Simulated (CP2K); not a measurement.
# AM1 run of GeO (SMILES [O]=[Ge])

Aim: the vertical ionisation energy of GeO at AM1, from 2 runs. 

The results are computed with CP2K 2026.2.

11 further runs of the same task are left out: 11 that didn't finish.

### Step 1. The structure to begin with

The species is GeO (2 atoms), meant as a singlet with charge 0. SMILES: `[O]=[Ge]`. The shape is that of a PBE0-D4/def2-TZVP optimisation.

Bond lengths: O1–Ge2 1.623 Å.

### Step 2. A single-point energy at AM1

calc.inp reads:

```
&global
   project calc
   run_type ENERGY
   print_level MEDIUM
&end global

&force_eval
   method QS
   &dft
      charge 0
      multiplicity 1
      # Quickstep
      &qs
         method AM1
         eps_default 1.0E-10
         &se
            &coulomb
               cutoff [angstrom] 50
               rc_range [angstrom] 0
            &end coulomb
            &exchange
               cutoff [angstrom] 50
               rc_range [angstrom] 0
            &end exchange
         &end se
      &end qs
      &poisson
         periodic NONE
         poisson_solver ANALYTIC
      &end poisson
      &scf
         scf_guess ATOMIC
         eps_scf 1.0E-06
         max_scf 80
         added_mos 4
         &diagonalization
            algorithm STANDARD
         &end diagonalization
         &mixing
            method DIRECT_P_MIXING
            alpha 0.4
         &end mixing
      &end scf
      # extra output
      &print
         &moments
            periodic F
            reference COM
            max_moment 1
         &end moments
         &mo ON
            energies T
            occupation_numbers T
            ndigits 6
            &each
               qs_scf 0
            &end each
            add_last NUMERIC
         &end mo
         &hirshfeld OFF
         &end hirshfeld
      &end print
   &end dft
   &subsys
      &cell
         abc [angstrom] 16 16 17.6
         periodic NONE
      &end cell
      &coord
         O      0.000000     0.000000    -0.023040
         Ge     0.000000     0.000000     1.599530
      &end coord
      &topology
         &center_coordinates
         &end center_coordinates
      &end topology
   &end subsys
&end force_eval
```

The run is started by

```sh
OMP_NUM_THREADS=1 cp2k.psmp -i calc.inp -o calc.out
```

What it wrote:

```text
CP2K| version string:                                       CP2K version 2026.2
[...]
 GLOBAL| Method name                                                        CP2K
[...]
 GLOBAL| Run type                                                         ENERGY
[...]
 *** WARNING in qs_environment.F:2210 :: More added MOs requested than     ***
 *** available. The full set of unoccupied MOs will be used. Use           ***
 *** 'ADDED_MOS -1' to always use all available MOs and to get rid of this ***
[...]
                             - Atoms:                                          2
[...]
                             - Spherical basis functions:                      8
[...]
 Number of electrons:                                                         10
[...]
     1 P_Mix/Diag. 0.40E+00    0.0     0.89215395       -13.2664654667 -1.33E+01
[...]
    14 DIIS/Diag.  0.40E-06    0.0     0.00000035       -14.7317641979 -2.48E-12
  *** SCF run converged in    14 steps ***
  Core-core repulsion energy [eV]:                            179.19498682563355
  Core Hamiltonian energy [eV]:                              -680.55054555205288
  Two-electron integral energy [eV]:                          200.96773650868440
  Electronic energy [eV]:                                    -580.06667729771073
  Total energy [eV]:                                         -400.87169047207720
  Atomic reference energy [eV]:                               401.27181050169338
  Heat of formation [kcal/mol]:                                 9.22698781251666
[...]
 SE_DIPOLE| Moment [Debye]         -0.00000000       0.00000000      -2.61960657
 SE_DIPOLE| Derivative [a.u.]       0.00000000       0.00000000       0.00000000
 ENERGY| Total FORCE_EVAL ( QS ) energy [hartree]            -14.731764197853959
[...]
```

Run time: 0.26 s. Hardware: 1 thread of Arm Neoverse V1, shared host.

### Step 3. The doublet cation, same level

job.inp reads:

```
&GLOBAL
 PROJECT job
 RUN_TYPE ENERGY
 PRINT_LEVEL MEDIUM
&END GLOBAL

&FORCE_EVAL
 METHOD QUICKSTEP
 &DFT
  CHARGE 1
  MULTIPLICITY 2
  SPIN_POLARIZED T
  &QS
   METHOD AM1
   EPS_DEFAULT 1.0E-10
   &SE
    &COULOMB
     CUTOFF [angstrom] 50
     RC_RANGE [angstrom] 0
    &END COULOMB
    &EXCHANGE
     CUTOFF [angstrom] 50
     RC_RANGE [angstrom] 0
    &END EXCHANGE
   &END SE
  &END QS
  &POISSON
   PERIODIC NONE
   POISSON_SOLVER ANALYTIC
  &END POISSON
  ! self-consistent field
  &SCF
   SCF_GUESS ATOMIC
   EPS_SCF 1.0E-06
   MAX_SCF 80
   ADDED_MOS 4
   &DIAGONALIZATION
    ALGORITHM STANDARD
   &END DIAGONALIZATION
   &MIXING
    METHOD DIRECT_P_MIXING
    ALPHA 0.4
   &END MIXING
  &END SCF
  ! extra output
  &PRINT
   &MOMENTS
    PERIODIC F
    REFERENCE COM
    MAX_MOMENT 1
   &END MOMENTS
   &MO ON
    ENERGIES T
    OCCUPATION_NUMBERS T
    NDIGITS 6
    &EACH
     QS_SCF 0
    &END EACH
    ADD_LAST NUMERIC
   &END MO
   &HIRSHFELD OFF
   &END HIRSHFELD
  &END PRINT
 &END DFT
 ! atoms, cell and kinds
 &SUBSYS
  ! vacuum box
  &CELL
   ABC 16 16 17.6
   PERIODIC NONE
  &END CELL
  &COORD
   O      0.000000     0.000000    -0.023040
   Ge     0.000000     0.000000     1.599530
  &END COORD
  &TOPOLOGY
   &CENTER_COORDINATES
   &END CENTER_COORDINATES
  &END TOPOLOGY
 &END SUBSYS
&END FORCE_EVAL
```

The run is started by

```sh
OMP_NUM_THREADS=1 cp2k.psmp job.inp > job.out
```

What it wrote:

```text
CP2K| version string:                                       CP2K version 2026.2
[...]
 GLOBAL| Method name                                                        CP2K
[...]
 GLOBAL| Run type                                                         ENERGY
[...]
 *** WARNING in qs_environment.F:2210 :: More added MOs requested than     ***
 *** available. The full set of unoccupied MOs will be used. Use           ***
 *** 'ADDED_MOS -1' to always use all available MOs and to get rid of this ***
[...]
                             - Atoms:                                          2
[...]
                             - Spherical basis functions:                      8
[...]
 Number of electrons:                                                          5
[...]
     1 P_Mix/Diag. 0.40E+00    0.0     0.54242367       -12.7194245973 -1.27E+01
[...]
    21 DIIS/Diag.  0.16E-06    0.0     0.00000044       -14.3946937479 -2.42E-12
  *** SCF run converged in    21 steps ***
  Core-core repulsion energy [eV]:                            179.19498682563355
  Core Hamiltonian energy [eV]:                              -635.80097779743915
  Two-electron integral energy [eV]:                          129.81290780143954
  Electronic energy [eV]:                                    -570.89452389671942
  Total energy [eV]:                                         -391.69953707108584
  Atomic reference energy [eV]:                               401.27181050169338
  Heat of formation [kcal/mol]:                               220.74188679587917
[...]
 SE_DIPOLE| Moment [Debye]          0.00000000       0.00000000      -4.51193445
 SE_DIPOLE| Derivative [a.u.]       0.00000000       0.00000000       0.00000000
 ENERGY| Total FORCE_EVAL ( QS ) energy [hartree]            -14.394693747878243
[...]
```

Run time: 0.28 s. Hardware: 1 thread of Arm Neoverse V1, shared host.

### Step 4. Outcome

Level: AM1.

```
                                          quantity           value
                         singlet GeO: total energy    -14.73176 Eh
                        singlet GeO: dipole moment          2.62 D
                          singlet GeO: HOMO energy        -9.40 eV
                          singlet GeO: LUMO energy        -0.18 eV
                        singlet GeO: HOMO–LUMO gap         9.22 eV
                    singlet GeO: heat of formation    9.2 kcal/mol
                      doublet cation: total energy    -14.39469 Eh
doublet cation: HOMO energy (highest over α and β)       -18.24 eV
 doublet cation: LUMO energy (lowest over α and β)        -8.89 eV
                 doublet cation: heat of formation  220.7 kcal/mol
vertical ionisation energy (to the doublet cation)        9.172 eV
```

**Reading.** Removing an electron at fixed nuclei costs 9.17 eV (885 kJ/mol).
